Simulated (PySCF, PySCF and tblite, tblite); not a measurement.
# C₅H₁₀Br₂: telling isomers apart by computed NMR, part 4 of 4

PySCF and tblite. Atoms count from 0.

## 18. Shieldings, isomer B, conformer 3: mPW1PW91/cc-pVDZ

What the job is given:

```
{"job": {"xc": "mPW1PW91", "basis": "cc-pVDZ", "kind": "nmr", "pop": false}, "charge": 0, "multiplicity": 1}
C     -1.695103     1.084753    -0.119651
C     -1.087079    -0.192432    -0.665214
Br    -2.551970    -1.416129    -1.203760
C     -0.213769    -0.943734     0.334047
C      1.008328    -0.151252     0.785942
C      1.980005     0.181087    -0.329519
Br     1.950087    -1.245187     2.146012
H     -0.917702     1.825509     0.059862
H     -2.403869     1.504329    -0.830669
H     -2.219425     0.891910     0.814575
H     -0.547539    -0.000713    -1.594685
H     -0.818781    -1.197932     1.209345
H      0.121740    -1.881236    -0.118819
H      0.714929     0.749712     1.328079
H      2.885040     0.630776     0.073943
H      2.258212    -0.717648    -0.877112
H      1.529897     0.890216    -1.022286
```

The program printed:

```text
coarse grid: 65288 points
cycle   1  E = -5345.1332869375  dE = -1.523e+00  |g| = 3.589e-01  |ddm| = 7.020e+00
cycle   2  E = -5345.1333562204  dE = -6.928e-05  |g| = 3.816e-01  |ddm| = 1.485e+00
cycle   3  E = -5345.1695387451  dE = -3.618e-02  |g| = 6.175e-02  |ddm| = 7.009e-01
cycle   4  E = -5345.1703293732  dE = -7.906e-04  |g| = 2.938e-02  |ddm| = 1.398e-01
cycle   5  E = -5345.1705636287  dE = -2.343e-04  |g| = 4.995e-03  |ddm| = 5.460e-02
cycle   6  E = -5345.1705711551  dE = -7.526e-06  |g| = 6.795e-04  |ddm| = 1.371e-02
final grid: 135912 points
cycle   7  E = -5345.1705243628  dE = -1.024e-07  |g| = 5.163e-04  |ddm| = 3.905e-03
cycle   8  E = -5345.1705243644  dE = -1.641e-09  |g| = 4.994e-04  |ddm| = 2.234e-03
cycle   9  E = -5345.1705244279  dE = -6.349e-08  |g| = 8.703e-05  |ddm| = 1.115e-03
cycle  10  E = -5345.1705244299  dE = -2.051e-09  |g| = 1.353e-05  |ddm| = 1.465e-04
cycle  11  E = -5345.1705244300  dE = -3.547e-11  |g| = 3.217e-06  |ddm| = 2.685e-05
converged SCF energy = -5345.1705244300

GIAO shielding tensors (ppm)
atom      isotropic    diamagn.    paramagn.     s11        s22        s33       span
  0 C      173.290     245.965     -72.676    160.601    164.829    194.439     33.838
  1 C      137.554     244.773    -107.218    100.147    135.746    176.770     76.622
  2 Br    2133.389    3119.746    -986.357   1529.656   1866.567   3003.943   1474.287
  3 C      143.076     245.189    -102.113    113.344    136.996    178.888     65.544
  4 C      137.562     244.774    -107.213    100.182    135.736    176.766     76.584
  5 C      173.291     245.970     -72.679    160.597    164.832    194.445     33.849
  6 Br    2133.444    3119.747    -986.304   1529.453   1866.918   3003.960   1474.507
  7 H       30.353      31.843      -1.490     24.603     29.896     36.560     11.957
  8 H       30.080      28.560       1.520     24.917     28.771     36.553     11.636
  9 H       30.464      30.024       0.440     27.960     28.191     35.240      7.280
 10 H       27.779      32.002      -4.223     22.713     27.415     33.209     10.496
 11 H       29.242      30.820      -1.578     23.301     30.155     34.271     10.970
 12 H       29.244      30.822      -1.579     23.299     30.157     34.275     10.976
 13 H       27.780      32.007      -4.227     22.715     27.416     33.209     10.494
 14 H       30.078      28.560       1.518     24.914     28.773     36.547     11.634
 15 H       30.461      30.023       0.438     27.957     28.187     35.239      7.281
 16 H       30.352      31.840      -1.488     24.602     29.893     36.562     11.960
```

It took 28 s on 1 thread of INTEL XEON PLATINUM 8581C at 2.10GHz, shared host; peak memory 1.2 GiB.

In short: HOMO -7.73 eV, LUMO -0.53 eV; dipole 2.60 D.

## 19. Single-point energy, isomer B, conformer 3: HSE06/def2-SVP

The job, as its differences from that of step 18:

```diff
@@ -1,2 +1,2 @@
-{"job": {"xc": "mPW1PW91", "basis": "cc-pVDZ", "kind": "nmr", "pop": false}, "charge": 0, "multiplicity": 1}
+{"job": {"xc": "HSE06", "basis": "def2-SVP", "kind": "sp"}, "charge": 0, "multiplicity": 1}
 C     -1.695103     1.084753    -0.119651
```

The program printed:

```text
coarse grid: 65288 points
cycle   1  E = -5343.2196082233  dE = -1.705e+00  |g| = 3.684e-01  |ddm| = 4.137e+00
cycle   2  E = -5343.2190379230  dE =  5.703e-04  |g| = 3.780e-01  |ddm| = 8.474e-01
cycle   3  E = -5343.2554221794  dE = -3.638e-02  |g| = 5.396e-02  |ddm| = 4.092e-01
cycle   4  E = -5343.2558234018  dE = -4.012e-04  |g| = 2.852e-02  |ddm| = 7.747e-02
cycle   5  E = -5343.2560308117  dE = -2.074e-04  |g| = 7.014e-03  |ddm| = 4.643e-02
cycle   6  E = -5343.2560458764  dE = -1.506e-05  |g| = 1.168e-03  |ddm| = 1.339e-02
cycle   7  E = -5343.2560461787  dE = -3.022e-07  |g| = 1.872e-04  |ddm| = 2.007e-03
final grid: 135912 points
cycle   8  E = -5343.2558929312  dE = -8.086e-08  |g| = 4.734e-04  |ddm| = 3.191e-03
cycle   9  E = -5343.2558928853  dE =  4.591e-08  |g| = 6.154e-04  |ddm| = 1.058e-03
cycle  10  E = -5343.2558929585  dE = -7.324e-08  |g| = 9.683e-05  |ddm| = 7.542e-04
cycle  11  E = -5343.2558929612  dE = -2.700e-09  |g| = 1.167e-05  |ddm| = 1.432e-04
cycle  12  E = -5343.2558929612  dE = -3.638e-11  |g| = 1.715e-06  |ddm| = 1.603e-05
converged SCF energy = -5343.2558929612
```

Run time: 30 s. Hardware: 1 thread of INTEL XEON PLATINUM 8581C at 2.10GHz, shared host; peak memory 0.96 GiB.

This run: HOMO -7.29 eV, LUMO -0.87 eV; dipole 2.51 D.

## 20. Averages, isomer B: properties at mPW1PW91/cc-pVDZ

What the job is given:

```
{"job": {"study": "conf", "smiles": "C[C@H](Br)C[C@H](C)Br", "search": {"seed": 208, "n_embed": 200, "ff_keep": 30, "window": 2.5, "nmax": 7, "temps": [250, 298.15, 350], "t_ref": 298.15, "order": 0.002}, "level": {"nmr": {"xc": "mPW1PW91", "basis": "cc-pVDZ"}, "sp": {"xc": "HSE06", "basis": "def2-SVP"}, "change": "mPW1PW91/cc-pVDZ; energies HSE06/def2-SVP"}, "kind": "conf"}, "charge": 0, "multiplicity": 1}
C     -2.442669     0.197739     0.837217
C     -1.320324     0.177165    -0.181481
Br    -1.695044    -1.241291    -1.515524
C      0.037622    -0.081574     0.454539
C      1.209223     0.062479    -0.505742
C      2.522799    -0.371459     0.113994
Br     1.363359     1.958628    -1.064874
H     -2.290692     1.022075     1.532364
H     -3.404580     0.333647     0.347648
H     -2.469963    -0.733873     1.400038
H     -1.308419     1.104107    -0.759395
H      0.164454     0.618444     1.286193
H      0.055937    -1.095536     0.865895
H      1.021801    -0.484710    -1.432502
H      2.721966     0.187701     1.026753
H      2.480618    -1.432396     0.355757
H      3.346914    -0.209115    -0.577308
```

The program printed:

```text
conformer  sym    E(xTB)   E(DFT)   G(298.15 K)  weight  dipole/D
    1     C2      0.000    0.000    0.000   0.9895    2.217
    2     C1      2.198    3.760    3.353   0.0034    1.893
    3     C2      2.160    2.994    2.926   0.0071    2.511

mean shielding (ppm) by class
class atoms           250 K   298.15 K      350 K
  0 C  0,5          170.186    170.197    170.216
  1 C  1,4          134.199    134.216    134.247
  2 Br 2,6         2239.821   2239.099     2237.7
  3 C  3            142.917    142.917    142.918
  4 H  7,8,9         30.228     30.228     30.228
  5 H  10,13         27.237     27.241     27.249
  6 H  11,12         29.809     29.805     29.798
```

It took 2.9 min on 1 thread of INTEL XEON PLATINUM 8581C at 2.10GHz, shared host. This counts the runs that the step sums up.

Against the first level, at 298 K (shieldings, ppm; largest changes first):

```tsv
atoms	PBE0/pcSseg-1	mPW1PW91/cc-pVDZ	change
Br2, Br6	2138	2239	+101
C3	129.4	142.9	+13.5
C0, C5	157.6	170.2	+12.6
C1, C4	122.5	134.2	+11.8
H7, H8, H9 and 3 more	30.02	30.23	+0.20
H10, H13	27.06	27.24	+0.18
H11, H12	29.79	29.80	+0.02
```

Weights: from PBE0/pcSseg-1 energies 1: 99 %, 2: 0 %, 3: 1 %; from HSE06/def2-SVP energies 1: 99 %, 2: 0 %, 3: 1 % (with a dispersion term where the level has one and the same thermal terms, so they don't follow from the SCF energies alone). Times: 1.9 min and 2.9 min.

## 21. Which isomer fits the signals?

What the job is given:

```
{"job": {"study": "set", "relation": "diastereomers", "members": [{"smiles": "[CH3:1][C@@H:2]([Br:3])[CH2:4][C@H:5]([CH3:6])[Br:7]"}, {"smiles": "[CH3:1][C@H:2]([Br:3])[CH2:4][C@H:5]([CH3:6])[Br:7]"}], "charge": 0, "search": {"seed": 208, "n_embed": 200, "ff_keep": 30, "window": 2.5, "nmax": 7, "temps": [250, 298.15, 350], "t_ref": 298.15, "order": 0.002}, "level": {"nmr": {"xc": "PBE0", "basis": "pcSseg-1"}}, "dp4": {"C": [2.0, 10], "H": [0.15, 10]}, "second_levels": [{"nmr": {"xc": "mPW1PW91", "basis": "cc-pVDZ"}, "wide": true, "sp": {"xc": "HSE06", "basis": "def2-SVP"}, "change": "mPW1PW91/cc-pVDZ; energies HSE06/def2-SVP"}], "kind": "set"}, "charge": 0, "multiplicity": 1}
C     -2.140560     0.425648     0.123026
C     -1.215150    -0.675506     0.601435
Br    -2.102173    -2.425210     0.323228
C      0.125276    -0.729114    -0.122239
C      0.959553     0.538217     0.003326
C      2.305840     0.399523    -0.681362
Br     1.260487     0.964168     1.915773
H     -3.122547     0.320279     0.579512
H     -1.743740     1.398573     0.407847
H     -2.257630     0.391278    -0.959116
H     -1.069609    -0.612961     1.682060
H      0.702489    -1.575260     0.262044
H     -0.050881    -0.903554    -1.188688
H      0.420870     1.403500    -0.386990
H      2.891757     1.309253    -0.567310
H      2.869617    -0.429945    -0.258264
H      2.159403     0.213141    -1.744191
```

The program printed:

```text
isomer  G rel   conformers  SMILES
A     0.301      3   C[C@H](Br)C[C@@H](C)Br
B     0.000      3   C[C@H](Br)C[C@H](C)Br

signals of isomer B at the second level: probabilities [0.07043, 0.92957]
```

The 2 candidates (diastereomers), with energies and dipoles from their ensembles above, at 298 K; shieldings at PBE0/pcSseg-1:

```tsv
isomer	SMILES	conformers	ΔE	ΔG	μ rms (D)
A	C[C@H](Br)C[C@@H](C)Br	3	1.20	0.30	2.41
B	C[C@H](Br)C[C@H](C)Br	3	0.00	0.00	2.31
```

Energies in kcal/mol.

The signals of isomer B, computed at a second level (mPW1PW91/cc-pVDZ), stand in for a spectrum. The test takes 5 C values, 6 H values (hydrogens on carbon alone). Each candidate's shieldings are matched to them by assigned atoms (like hydrogens of one group may swap) by a straight-line fit, or by a shift alone where signals are few or close (slope 1; a small slope inflates the errors), and the errors are weighed by Student-t tails (C: width 2.0 ppm, H: width 0.15 ppm).

```tsv
candidate	C slope	C mean error	C largest	H slope	H mean error	H largest	P(C)	P(H)	P(all)
A	0.96	0.7	1.7	0.88	0.10	0.31	37.3	11.3	7.0
B	0.99	0.5	1.2	1.02	0.07	0.10	62.7	88.7	93.0
```

Errors in ppm, probabilities in per cent.

## 22. What came out

The summary covers parts 1 to 4.

| quantity | value |
| --- | --- |
| conformers, isomer A | 3; the first in weight is no. 1 (C1), 94 % at 298 K |
| root-mean-square dipole, isomer A | 2.41 D |
| averaged 13C shifts, isomer A (PBE0/pcSseg-1) | 62.1, 56.0, 28.0 ppm |
| averaged 1H shifts, isomer A (PBE0/pcSseg-1) | 4.36, 2.39, 2.03, 1.68 ppm |
| conformers, isomer B | 3; the first in weight is no. 1 (C2), 99 % at 298 K |
| root-mean-square dipole, isomer B | 2.31 D |
| averaged 13C shifts, isomer B (PBE0/pcSseg-1) | 64.5, 57.5, 29.3 ppm |
| averaged 1H shifts, isomer B (PBE0/pcSseg-1) | 4.66, 1.93, 1.69 ppm |
| lowest in free energy | A, B, within 0.5 kcal/mol of one another |
| signals of B (mPW1PW91/cc-pVDZ) | best fit B, 93 % |

**Reading.** Conformer 1 leads for isomer A with 94 % at 298 K, and its share goes from 96 % at 250 K to 91 % at 350 K. Among conformers of isomer A over 5 %, H10, H13 differ by 0.35 ppm, while the average moves by 0.02 ppm from 250 to 350 K. Spin-orbit coupling is left out, which matters at and beside the heavy atoms. Conformer 1 leads for isomer B with 99 % at 298 K, and its share goes from 100 % at 250 K to 98 % at 350 K. Going from PBE0/pcSseg-1 to mPW1PW91/cc-pVDZ moves Br2 of isomer B most, by 101 ppm of raw shielding; the energies behind both averages, dispersion terms included where typed, rank the same conformer first. The test names the right isomer, B, with 93 %. The stand-in spectrum is computed, so it shares geometries and errors with the candidates; a measured one would test harder.

Hardware for the timed runs behind this: one thread of Intel Xeon Platinum 8581C. The machines were shared with other jobs.
